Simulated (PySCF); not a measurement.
# C3H10AlN: core binding energies at several levels of theory, part 2 of 3

PySCF 2.14.0. Atoms count from 0. The steps go on from the part before.

### 6 X-ray photoelectron lines: PBE, X2C

The job: settings as JSON, then the geometry in Å.

```
{"job": {"kind": "xps", "xc": "PBE"}, "charge": 0, "multiplicity": 1}
N      2.201140     0.292020    -0.184454
Al     0.652471     0.428917     1.186860
C     -0.665842    -0.691491     0.246882
C     -2.092500    -0.219272     0.072254
C     -1.182305    -0.237155    -1.108959
H      2.566576    -0.659636    -0.241233
H      1.839946     0.532381    -1.109355
H      2.986243     0.913104     0.014565
H      1.394076    -0.132577     2.498250
H      0.353743     2.008615     1.083774
H     -0.583642    -1.783760     0.333664
H     -2.897161    -0.960261     0.107757
H     -2.375694     0.753821     0.488325
H     -0.849165     0.728308    -1.511496
H     -1.363604    -0.989982    -1.883520
```

Level: delta-SCF UKS PBE, pcX-2 on the ionised atom, pcseg-1 elsewhere, spin-free X2C.

Output:

```text
ground state, core basis on atom 0 (N), 155 functions
  cycle   1  E = -417.48793728  |g| = 5.82e-01
  cycle   2  E = -417.32820899  |g| = 9.85e-01
  cycle   3  E = -417.58313562  |g| = 7.88e-02
  cycle   4  E = -417.58512668  |g| = 2.83e-02
  cycle   5  E = -417.58528283  |g| = 1.36e-02
  cycle   6  E = -417.58532687  |g| = 1.26e-03
  cycle   7  E = -417.58532830  |g| = 4.04e-04
  E(ground) = -417.58516549 Eh
hole in N 1s of atom 0
  cycle   1  E = -401.96710576  |g| = 1.87e+00
  cycle   2  E = -392.09243502  |g| = 3.68e+00
  cycle   3  E = -401.96943587  |g| = 1.03e+00
  cycle   4  E = -402.45540842  |g| = 5.92e-01
  cycle   5  E = -402.63272157  |g| = 1.21e-01
  cycle   6  E = -402.63902199  |g| = 6.07e-02
  cycle   7  E = -402.64075957  |g| = 1.70e-02
  cycle   8  E = -402.64091450  |g| = 2.13e-03
  cycle   9  E = -402.64091737  |g| = 5.52e-04
  cycle  10  E = -402.64091854  |g| = 2.12e-04
  E(ion) = -402.64058218 Eh   <S^2> = 0.7585   hole on atom = 1.000   binding energy = 406.663 eV
ground state, core basis on atom 1 (Al), 166 functions
  cycle   1  E = -417.61789904  |g| = 2.27e-01
  cycle   2  E = -417.61786857  |g| = 4.36e-02
  cycle   3  E = -417.61769816  |g| = 4.66e-02
  cycle   4  E = -417.61807894  |g| = 1.23e-02
  cycle   5  E = -417.61810996  |g| = 8.43e-04
  cycle   6  E = -417.61811015  |g| = 3.17e-04
  E(ground) = -417.61827585 Eh
hole in Al 1s of atom 1
  cycle   1  E = -359.17228172  |g| = 4.05e+00
  cycle   2  E = -359.21575367  |g| = 2.20e+00
  cycle   3  E = -359.91956112  |g| = 6.75e-01
  cycle   4  E = -360.12594443  |g| = 3.69e-01
  cycle   5  E = -360.19847931  |g| = 1.13e-01
  cycle   6  E = -360.20553894  |g| = 2.25e-02
  cycle   7  E = -360.20570605  |g| = 1.48e-02
  cycle   8  E = -360.20580688  |g| = 1.86e-03
  cycle   9  E = -360.20580830  |g| = 5.17e-04
  cycle  10  E = -360.20580839  |g| = 2.28e-04
  E(ion) = -360.20597266 Eh   <S^2> = 0.7514   hole on atom = 1.000   binding energy = 1562.268 eV
hole in Al 2p of atom 1
  cycle   1  E = -414.44922653  |g| = 1.09e+00
  cycle   2  E = -414.34206903  |g| = 1.02e+00
  cycle   3  E = -414.69727646  |g| = 2.34e-01
  cycle   4  E = -414.72642093  |g| = 1.11e-01
  cycle   5  E = -414.73232663  |g| = 3.48e-02
  cycle   6  E = -414.73305510  |g| = 6.01e-03
  cycle   7  E = -414.73307161  |g| = 2.39e-03
  cycle   8  E = -414.73307400  |g| = 5.89e-04
  cycle   9  E = -414.73307433  |g| = 1.33e-04
  E(ion) = -414.73324523 Eh   <S^2> = 0.7513   hole on atom = 1.003   binding energy = 78.506 eV
  2p3/2 = 78.249 eV   2p1/2 = 78.694 eV
ground state, core basis on atom 2 (C), 155 functions
  cycle   1  E = -417.57611312  |g| = 7.44e-02
  cycle   2  E = -417.57598699  |g| = 3.10e-02
  cycle   3  E = -417.57585858  |g| = 3.87e-02
  cycle   4  E = -417.57624468  |g| = 3.92e-03
  cycle   5  E = -417.57624762  |g| = 6.08e-04
  cycle   6  E = -417.57624901  |g| = 2.04e-04
  E(ground) = -417.57615768 Eh
hole in C 1s of atom 2
  cycle   1  E = -406.40355215  |g| = 1.53e+00
  cycle   2  E = -405.14791591  |g| = 2.20e+00
  cycle   3  E = -406.91473746  |g| = 3.82e-01
  cycle   4  E = -406.96805714  |g| = 1.59e-01
  cycle   5  E = -406.97885646  |g| = 5.85e-02
  cycle   6  E = -406.98058578  |g| = 5.08e-03
  cycle   7  E = -406.98059824  |g| = 2.10e-03
  cycle   8  E = -406.98060036  |g| = 9.42e-04
  cycle   9  E = -406.98060101  |g| = 2.65e-04
  E(ion) = -406.98061140 Eh   <S^2> = 0.7618   hole on atom = 1.000   binding energy = 288.320 eV
ground state, core basis on atom 3 (C), 155 functions
  cycle   1  E = -417.57596593  |g| = 7.36e-02
  cycle   2  E = -417.57581249  |g| = 3.15e-02
  cycle   3  E = -417.57567645  |g| = 3.90e-02
  cycle   4  E = -417.57604838  |g| = 1.91e-03
  cycle   5  E = -417.57605072  |g| = 6.50e-04
  cycle   6  E = -417.57605129  |g| = 8.78e-05
  E(ground) = -417.57572990 Eh
hole in C 1s of atom 3
  cycle   1  E = -406.38336519  |g| = 1.53e+00
  cycle   2  E = -405.15957279  |g| = 2.18e+00
  cycle   3  E = -406.88779295  |g| = 3.62e-01
  cycle   4  E = -406.93816428  |g| = 1.37e-01
  cycle   5  E = -406.94544838  |g| = 6.14e-02
  cycle   6  E = -406.94731370  |g| = 6.90e-03
  cycle   7  E = -406.94733296  |g| = 3.09e-03
  cycle   8  E = -406.94733767  |g| = 1.29e-03
  cycle   9  E = -406.94733872  |g| = 2.40e-04
  E(ion) = -406.94716809 Eh   <S^2> = 0.7613   hole on atom = 1.000   binding energy = 289.218 eV
```

Wall time 24 s (1 thread of Arm Neoverse V1, shared host); peak memory 0.55 GiB.

The holes in one table. −ε is the ground-state orbital energy:

| hole | stands for | environment | ΔSCF (eV; 2p as the shell's mean) | −ε (eV) | ⟨S²⟩ |
| --- | --- | --- | --- | --- | --- |
| N1s on N0 | N0 | donor nitrogen of a Lewis adduct | 406.66 | 382.6 | 0.759 |
| Al1s on Al1 | Al1 | aluminium bonded to C, N, 2 H | 1562.27 | 1507.9 | 0.751 |
| Al2p on Al1 | Al1 | aluminium bonded to C, N, 2 H | 78.40 | 67.2 | 0.751 |
| C1s on C2 | C2 | three-membered-ring carbon | 288.32 | 268.1 | 0.762 |
| C1s on C3 | C3, C4 | three-membered-ring carbon | 289.22 | 268.7 | 0.761 |

Each hole run stands for the others of its class of like atoms.

With the spin-orbit splitting: Al1 2p3/2 78.25, 2p1/2 78.69 eV. The table gives each 2p level as the mean over the whole 2p shell (two parts 2p3/2, one part 2p1/2), which differs a little from the single hole in the log.

### 7 X-ray photoelectron lines: HF, X2C

Settings changed since step 6:

```diff
@@ -1,2 +1,2 @@
-{"job": {"kind": "xps", "xc": "PBE"}, "charge": 0, "multiplicity": 1}
+{"job": {"kind": "xps", "xc": "HF"}, "charge": 0, "multiplicity": 1}
 N      2.201140     0.292020    -0.184454
```

Level: delta-SCF UKS HF, pcX-2 on the ionised atom, pcseg-1 elsewhere, spin-free X2C.

Output:

```text
ground state, core basis on atom 0 (N), 155 functions
  cycle   1  E = -416.15368619  |g| = 3.91e-01
  cycle   2  E = -416.21027892  |g| = 1.17e-01
  cycle   3  E = -416.21450771  |g| = 4.84e-02
  cycle   4  E = -416.21515320  |g| = 6.85e-03
  cycle   5  E = -416.21517147  |g| = 1.61e-03
  cycle   6  E = -416.21517304  |g| = 3.95e-04
  E(ground) = -416.21517304 Eh
hole in N 1s of atom 0
  cycle   1  E = -400.57227393  |g| = 1.83e+00
  cycle   2  E = -401.00792512  |g| = 9.44e-01
  cycle   3  E = -401.23707067  |g| = 1.01e-01
  cycle   4  E = -401.24053469  |g| = 2.08e-02
  cycle   5  E = -401.24103641  |g| = 1.17e-02
  cycle   6  E = -401.24123853  |g| = 5.32e-03
  cycle   7  E = -401.24128115  |g| = 1.54e-03
  cycle   8  E = -401.24128484  |g| = 3.45e-04
  E(ion) = -401.24128484 Eh   <S^2> = 0.7755   hole on atom = 1.000   binding energy = 407.460 eV
ground state, core basis on atom 1 (Al), 166 functions
  cycle   1  E = -416.25044291  |g| = 6.52e-02
  cycle   2  E = -416.25068357  |g| = 9.42e-03
  cycle   3  E = -416.25069963  |g| = 4.40e-03
  cycle   4  E = -416.25070392  |g| = 5.55e-04
  cycle   5  E = -416.25070409  |g| = 1.07e-04
  E(ground) = -416.25070409 Eh
hole in Al 1s of atom 1
  cycle   1  E = -357.71786183  |g| = 3.96e+00
  cycle   2  E = -358.63221143  |g| = 9.56e-01
  cycle   3  E = -358.71170286  |g| = 6.37e-02
  cycle   4  E = -358.71270667  |g| = 1.55e-02
  cycle   5  E = -358.71284012  |g| = 5.57e-03
  cycle   6  E = -358.71286969  |g| = 1.99e-03
  cycle   7  E = -358.71287739  |g| = 1.10e-03
  cycle   8  E = -358.71288075  |g| = 4.94e-04
  E(ion) = -358.71288075 Eh   <S^2> = 0.7540   hole on atom = 1.000   binding energy = 1565.684 eV
hole in Al 2p of atom 1
  cycle   1  E = -413.10846802  |g| = 1.07e+00
  cycle   2  E = -413.36250245  |g| = 3.29e-01
  cycle   3  E = -413.37938753  |g| = 2.89e-02
  cycle   4  E = -413.37981443  |g| = 1.11e-02
  cycle   5  E = -413.37990816  |g| = 4.39e-03
  cycle   6  E = -413.37993693  |g| = 1.99e-03
  cycle   7  E = -413.37994543  |g| = 9.45e-04
  cycle   8  E = -413.37994765  |g| = 3.56e-04
  E(ion) = -413.37994765 Eh   <S^2> = 0.7547   hole on atom = 1.003   binding energy = 78.117 eV
  2p3/2 = 77.950 eV   2p1/2 = 78.351 eV
ground state, core basis on atom 2 (C), 155 functions
  cycle   1  E = -416.20824206  |g| = 3.02e-02
  cycle   2  E = -416.20836576  |g| = 5.89e-03
  cycle   3  E = -416.20837478  |g| = 2.87e-03
  cycle   4  E = -416.20837702  |g| = 4.04e-04
  E(ground) = -416.20837702 Eh
hole in C 1s of atom 2
  cycle   1  E = -405.02339082  |g| = 1.50e+00
  cycle   2  E = -405.33692041  |g| = 8.71e-01
  cycle   3  E = -405.59196575  |g| = 1.19e-01
  cycle   4  E = -405.59817079  |g| = 2.39e-02
  cycle   5  E = -405.59878690  |g| = 1.48e-02
  cycle   6  E = -405.59917699  |g| = 8.71e-03
  cycle   7  E = -405.59940055  |g| = 2.84e-03
  cycle   8  E = -405.59942298  |g| = 8.56e-04
  cycle   9  E = -405.59942457  |g| = 3.37e-04
  E(ion) = -405.59942457 Eh   <S^2> = 0.7919   hole on atom = 1.000   binding energy = 288.684 eV
ground state, core basis on atom 3 (C), 155 functions
  cycle   1  E = -416.20639390  |g| = 2.77e-02
  cycle   2  E = -416.20648634  |g| = 6.22e-03
  cycle   3  E = -416.20649567  |g| = 2.82e-03
  cycle   4  E = -416.20649782  |g| = 3.74e-04
  E(ground) = -416.20649782 Eh
hole in C 1s of atom 3
  cycle   1  E = -404.99259475  |g| = 1.50e+00
  cycle   2  E = -405.32382549  |g| = 8.31e-01
  cycle   3  E = -405.55114731  |g| = 1.14e-01
  cycle   4  E = -405.55698118  |g| = 2.40e-02
  cycle   5  E = -405.55765687  |g| = 1.51e-02
  cycle   6  E = -405.55806590  |g| = 8.77e-03
  cycle   7  E = -405.55827709  |g| = 2.97e-03
  cycle   8  E = -405.55830022  |g| = 8.10e-04
  cycle   9  E = -405.55830150  |g| = 3.29e-04
  E(ion) = -405.55830150 Eh   <S^2> = 0.7919   hole on atom = 1.000   binding energy = 289.752 eV
```

Wall time 22 s (1 thread of Arm Neoverse V1, shared host); peak memory 0.62 GiB.

Binding energies by hole, beside the orbital energy of the ground state; the difference holds orbital relaxation and, for a density functional, its self-interaction error:

| hole | stands for | environment | ΔSCF (eV; 2p as the shell's mean) | −ε (eV) | ⟨S²⟩ |
| --- | --- | --- | --- | --- | --- |
| N1s on N0 | N0 | donor nitrogen of a Lewis adduct | 407.46 | 425.7 | 0.775 |
| Al1s on Al1 | Al1 | aluminium bonded to C, N, 2 H | 1565.68 | 1592.8 | 0.754 |
| Al2p on Al1 | Al1 | aluminium bonded to C, N, 2 H | 78.08 | 85.5 | 0.755 |
| C1s on C2 | C2 | three-membered-ring carbon | 288.68 | 304.4 | 0.792 |
| C1s on C3 | C3, C4 | three-membered-ring carbon | 289.75 | 305.1 | 0.792 |

Each hole run stands for the others of its class of like atoms.

With the spin-orbit splitting: Al1 2p3/2 77.95, 2p1/2 78.35 eV. The table gives each 2p level as the mean over the whole 2p shell (two parts 2p3/2, one part 2p1/2), which differs a little from the single hole in the log.

### 8 Core-electron binding energies: SCAN, X2C

Settings changed since step 7:

```diff
@@ -1,2 +1,2 @@
-{"job": {"kind": "xps", "xc": "HF"}, "charge": 0, "multiplicity": 1}
+{"job": {"kind": "xps", "basis": "pcX-1"}, "charge": 0, "multiplicity": 1}
 N      2.201140     0.292020    -0.184454
```

Method: delta-SCF UKS SCAN, pcX-1 on the ionised atom, pcseg-1 elsewhere, spin-free X2C.

Output:

```text
ground state, core basis on atom 0 (N), 134 functions
  cycle   1  E = -417.74138038  |g| = 5.38e-01
  cycle   2  E = -417.66777689  |g| = 7.59e-01
  cycle   3  E = -417.82411161  |g| = 6.42e-02
  cycle   4  E = -417.82538693  |g| = 1.85e-02
  cycle   5  E = -417.82544479  |g| = 1.06e-02
  cycle   6  E = -417.82547362  |g| = 1.22e-03
  cycle   7  E = -417.82547160  |g| = 4.40e-04
  E(ground) = -417.86374371 Eh
hole in N 1s of atom 0
  cycle   1  E = -402.17189354  |g| = 1.84e+00
  cycle   2  E = -393.41304984  |g| = 3.55e+00
  cycle   3  E = -402.30597028  |g| = 9.32e-01
  cycle   4  E = -402.69995710  |g| = 5.20e-01
  cycle   5  E = -402.84037671  |g| = 7.89e-02
  cycle   6  E = -402.84298349  |g| = 3.69e-02
  cycle   7  E = -402.84362328  |g| = 1.32e-02
  cycle   8  E = -402.84371932  |g| = 1.75e-03
  cycle   9  E = -402.84372164  |g| = 7.06e-04
  cycle  10  E = -402.84372282  |g| = 2.08e-04
  E(ion) = -402.88182030 Eh   <S^2> = 0.7638   hole on atom = 1.000   binding energy = 407.679 eV
ground state, core basis on atom 1 (Al), 146 functions
  cycle   1  E = -417.90050560  |g| = 1.57e-01
  cycle   2  E = -417.90025754  |g| = 6.29e-02
  cycle   3  E = -417.90034895  |g| = 5.15e-02
  cycle   4  E = -417.90091449  |g| = 8.06e-03
  cycle   5  E = -417.90092449  |g| = 6.72e-04
  cycle   6  E = -417.90092442  |g| = 1.82e-04
  E(ground) = -417.90463015 Eh
hole in Al 1s of atom 1
  cycle   1  E = -359.36933027  |g| = 3.97e+00
  cycle   2  E = -359.72809514  |g| = 1.89e+00
  cycle   3  E = -360.23240743  |g| = 4.83e-01
  cycle   4  E = -360.33787685  |g| = 2.51e-01
  cycle   5  E = -360.37301667  |g| = 6.64e-02
  cycle   6  E = -360.37537996  |g| = 1.43e-02
  cycle   7  E = -360.37546184  |g| = 7.74e-03
  cycle   8  E = -360.37549100  |g| = 1.93e-03
  cycle   9  E = -360.37549256  |g| = 4.58e-04
  E(ion) = -360.38380651 Eh   <S^2> = 0.7520   hole on atom = 1.000   binding energy = 1565.221 eV
hole in Al 2p of atom 1
  cycle   1  E = -414.70464481  |g| = 1.07e+00
  cycle   2  E = -414.72789821  |g| = 8.54e-01
  cycle   3  E = -414.96471996  |g| = 1.80e-01
  cycle   4  E = -414.98157597  |g| = 8.35e-02
  cycle   5  E = -414.98487721  |g| = 2.72e-02
  cycle   6  E = -414.98529902  |g| = 5.14e-03
  cycle   7  E = -414.98530722  |g| = 3.46e-03
  cycle   8  E = -414.98531327  |g| = 5.50e-04
  cycle   9  E = -414.98531290  |g| = 1.46e-04
  E(ion) = -414.99664733 Eh   <S^2> = 0.7512   hole on atom = 1.003   binding energy = 79.130 eV
  2p3/2 = 78.763 eV   2p1/2 = 79.262 eV
ground state, core basis on atom 2 (C), 134 functions
  cycle   1  E = -417.82438739  |g| = 3.30e-02
  cycle   2  E = -417.82418679  |g| = 4.12e-02
  cycle   3  E = -417.82459681  |g| = 6.65e-03
  cycle   4  E = -417.82460514  |g| = 1.75e-03
  cycle   5  E = -417.82460729  |g| = 3.28e-04
  E(ground) = -417.86478243 Eh
hole in C 1s of atom 2
  cycle   1  E = -406.62309911  |g| = 1.51e+00
  cycle   2  E = -405.78937247  |g| = 1.92e+00
  cycle   3  E = -407.14287174  |g| = 3.75e-01
  cycle   4  E = -407.19638793  |g| = 1.18e-01
  cycle   5  E = -407.20196537  |g| = 4.84e-02
  cycle   6  E = -407.20317368  |g| = 5.74e-03
  cycle   7  E = -407.20320249  |g| = 2.62e-03
  cycle   8  E = -407.20320994  |g| = 1.51e-03
  cycle   9  E = -407.20321296  |g| = 9.20e-04
  cycle  10  E = -407.20321373  |g| = 2.21e-04
  E(ion) = -407.24291785 Eh   <S^2> = 0.7713   hole on atom = 1.000   binding energy = 289.036 eV
ground state, core basis on atom 3 (C), 134 functions
  cycle   1  E = -417.82431301  |g| = 4.23e-02
  cycle   2  E = -417.82376722  |g| = 6.09e-02
  cycle   3  E = -417.82470251  |g| = 3.72e-03
  cycle   4  E = -417.82470591  |g| = 1.60e-03
  cycle   5  E = -417.82470620  |g| = 5.30e-04
  cycle   6  E = -417.82470856  |g| = 5.36e-05
  E(ground) = -417.86460874 Eh
hole in C 1s of atom 3
  cycle   1  E = -406.59990828  |g| = 1.51e+00
  cycle   2  E = -405.86806937  |g| = 1.85e+00
  cycle   3  E = -407.11576293  |g| = 3.52e-01
  cycle   4  E = -407.16299874  |g| = 9.72e-02
  cycle   5  E = -407.16655772  |g| = 4.77e-02
  cycle   6  E = -407.16774165  |g| = 7.07e-03
  cycle   7  E = -407.16777299  |g| = 3.36e-03
  cycle   8  E = -407.16778112  |g| = 2.17e-03
  cycle   9  E = -407.16778570  |g| = 7.48e-04
  cycle  10  E = -407.16778586  |g| = 1.78e-04
  E(ion) = -407.20731032 Eh   <S^2> = 0.7707   hole on atom = 1.000   binding energy = 290.000 eV
```

It took 32 s on 1 thread of Arm Neoverse V1, shared host; peak memory 0.45 GiB.

The holes in one table. −ε is the ground-state orbital energy:

| hole | stands for | environment | ΔSCF (eV; 2p as the shell's mean) | −ε (eV) | ⟨S²⟩ |
| --- | --- | --- | --- | --- | --- |
| N1s on N0 | N0 | donor nitrogen of a Lewis adduct | 407.68 | 387.8 | 0.764 |
| Al1s on Al1 | Al1 | aluminium bonded to C, N, 2 H | 1565.22 | 1516.6 | 0.752 |
| Al2p on Al1 | Al1 | aluminium bonded to C, N, 2 H | 78.93 | 69.3 | 0.751 |
| C1s on C2 | C2 | three-membered-ring carbon | 289.04 | 272.4 | 0.771 |
| C1s on C3 | C3, C4 | three-membered-ring carbon | 290.00 | 273.1 | 0.771 |

Each hole run stands for the others of its class of like atoms.

With the spin-orbit splitting: Al1 2p3/2 78.76, 2p1/2 79.26 eV. The table gives each 2p level as the mean over the whole 2p shell (two parts 2p3/2, one part 2p1/2), which differs a little from the single hole in the log.

### 9 X-ray photoelectron lines: SCAN, X2C

Settings changed since step 8:

```diff
@@ -1,2 +1,2 @@
-{"job": {"kind": "xps", "basis": "pcX-1"}, "charge": 0, "multiplicity": 1}
+{"job": {"kind": "xps", "basis": "def2-TZVP"}, "charge": 0, "multiplicity": 1}
 N      2.201140     0.292020    -0.184454
```

With the program's defaults for keys left out, this is: delta-SCF UKS SCAN, def2-TZVP on the ionised atom, pcseg-1 elsewhere, spin-free X2C.

Output:

```text
ground state, core basis on atom 0 (N), 141 functions
  cycle   1  E = -417.76582869  |g| = 5.52e-01
  cycle   2  E = -417.68663034  |g| = 7.84e-01
  cycle   3  E = -417.85192044  |g| = 6.43e-02
  cycle   4  E = -417.85321683  |g| = 1.76e-02
  cycle   5  E = -417.85327140  |g| = 1.04e-02
  cycle   6  E = -417.85329877  |g| = 1.24e-03
  cycle   7  E = -417.85329972  |g| = 4.41e-04
  E(ground) = -417.89212222 Eh
hole in N 1s of atom 0
  cycle   1  E = -402.19891064  |g| = 1.79e+00
  cycle   2  E = -393.15666856  |g| = 3.34e+00
  cycle   3  E = -402.26019797  |g| = 9.73e-01
  cycle   4  E = -402.73760585  |g| = 4.72e-01
  cycle   5  E = -402.85107822  |g| = 9.25e-02
  cycle   6  E = -402.85457489  |g| = 4.25e-02
  cycle   7  E = -402.85544954  |g| = 1.36e-02
  cycle   8  E = -402.85555036  |g| = 1.76e-03
  cycle   9  E = -402.85555370  |g| = 6.88e-04
  cycle  10  E = -402.85555395  |g| = 2.04e-04
  E(ion) = -402.89372843 Eh   <S^2> = 0.7631   hole on atom = 1.000   binding energy = 408.127 eV
ground state, core basis on atom 1 (Al), 143 functions
  cycle   1  E = -417.86460341  |g| = 3.61e-02
  cycle   2  E = -417.86465762  |g| = 2.64e-02
  cycle   3  E = -417.86475372  |g| = 6.20e-03
  cycle   4  E = -417.86476422  |g| = 1.51e-03
  cycle   5  E = -417.86476427  |g| = 3.79e-04
  E(ground) = -417.86978031 Eh
hole in Al 1s of atom 1
  cycle   1  E = -359.32008039  |g| = 2.90e+00
  cycle   2  E = -359.65847645  |g| = 1.59e+00
  cycle   3  E = -360.13491520  |g| = 3.87e-01
  cycle   4  E = -360.22466787  |g| = 1.65e-01
  cycle   5  E = -360.23831493  |g| = 5.54e-02
  cycle   6  E = -360.24010155  |g| = 7.31e-03
  cycle   7  E = -360.24012175  |g| = 4.15e-03
  cycle   8  E = -360.24012979  |g| = 1.27e-03
  cycle   9  E = -360.24012992  |g| = 3.03e-04
  E(ion) = -360.24944099 Eh   <S^2> = 0.7518   hole on atom = 1.000   binding energy = 1567.929 eV
hole in Al 2p of atom 1
  cycle   1  E = -414.66794438  |g| = 1.05e+00
  cycle   2  E = -414.69301663  |g| = 7.94e-01
  cycle   3  E = -414.91832982  |g| = 1.97e-01
  cycle   4  E = -414.94134641  |g| = 6.97e-02
  cycle   5  E = -414.94366933  |g| = 2.26e-02
  cycle   6  E = -414.94396015  |g| = 3.99e-03
  cycle   7  E = -414.94396688  |g| = 2.36e-03
  cycle   8  E = -414.94396780  |g| = 6.68e-04
  cycle   9  E = -414.94396960  |g| = 1.63e-04
  E(ion) = -414.95694385 Eh   <S^2> = 0.7513   hole on atom = 1.003   binding energy = 79.262 eV
  2p3/2 = 78.901 eV   2p1/2 = 79.394 eV
ground state, core basis on atom 2 (C), 141 functions
  cycle   1  E = -417.84456563  |g| = 1.72e-02
  cycle   2  E = -417.84453758  |g| = 1.97e-02
  cycle   3  E = -417.84463023  |g| = 4.31e-03
  cycle   4  E = -417.84463414  |g| = 9.47e-04
  cycle   5  E = -417.84463464  |g| = 4.66e-04
  E(ground) = -417.88532524 Eh
hole in C 1s of atom 2
  cycle   1  E = -406.64003322  |g| = 1.48e+00
  cycle   2  E = -405.82902416  |g| = 1.78e+00
  cycle   3  E = -407.12091800  |g| = 4.30e-01
  cycle   4  E = -407.19976341  |g| = 1.15e-01
  cycle   5  E = -407.20546769  |g| = 4.94e-02
  cycle   6  E = -407.20674243  |g| = 6.64e-03
  cycle   7  E = -407.20677749  |g| = 2.90e-03
  cycle   8  E = -407.20678945  |g| = 1.55e-03
  cycle   9  E = -407.20679039  |g| = 9.24e-04
  cycle  10  E = -407.20679201  |g| = 3.11e-04
  E(ion) = -407.24662326 Eh   <S^2> = 0.7704   hole on atom = 1.000   binding energy = 289.494 eV
ground state, core basis on atom 3 (C), 141 functions
  cycle   1  E = -417.84430045  |g| = 1.72e-02
  cycle   2  E = -417.84423318  |g| = 2.29e-02
  cycle   3  E = -417.84436936  |g| = 2.84e-03
  cycle   4  E = -417.84437067  |g| = 6.71e-04
  cycle   5  E = -417.84437047  |g| = 2.44e-04
  E(ground) = -417.88473940 Eh
hole in C 1s of atom 3
  cycle   1  E = -406.61877606  |g| = 1.47e+00
  cycle   2  E = -405.89964742  |g| = 1.73e+00
  cycle   3  E = -407.09995880  |g| = 4.01e-01
  cycle   4  E = -407.16817005  |g| = 9.76e-02
  cycle   5  E = -407.17214602  |g| = 4.77e-02
  cycle   6  E = -407.17333948  |g| = 8.15e-03
  cycle   7  E = -407.17337986  |g| = 3.53e-03
  cycle   8  E = -407.17339239  |g| = 2.54e-03
  cycle   9  E = -407.17339607  |g| = 7.24e-04
  cycle  10  E = -407.17339726  |g| = 2.32e-04
  E(ion) = -407.21289375 Eh   <S^2> = 0.7699   hole on atom = 1.000   binding energy = 290.396 eV
```

Wall time 35 s (1 thread of Arm Neoverse V1, shared host); peak memory 0.47 GiB.

The holes in one table. −ε is the ground-state orbital energy:

| hole | stands for | environment | ΔSCF (eV; 2p as the shell's mean) | −ε (eV) | ⟨S²⟩ |
| --- | --- | --- | --- | --- | --- |
| N1s on N0 | N0 | donor nitrogen of a Lewis adduct | 408.13 | 387.8 | 0.763 |
| Al1s on Al1 | Al1 | aluminium bonded to C, N, 2 H | 1567.93 | 1517.3 | 0.752 |
| Al2p on Al1 | Al1 | aluminium bonded to C, N, 2 H | 79.07 | 69.3 | 0.751 |
| C1s on C2 | C2 | three-membered-ring carbon | 289.49 | 272.5 | 0.770 |
| C1s on C3 | C3, C4 | three-membered-ring carbon | 290.40 | 273.1 | 0.770 |

Each hole run stands for the others of its class of like atoms.

With the spin-orbit splitting: Al1 2p3/2 78.90, 2p1/2 79.39 eV. The table gives each 2p level as the mean over the whole 2p shell (two parts 2p3/2, one part 2p1/2), which differs a little from the single hole in the log.

(Continued in part 3 of 3.)
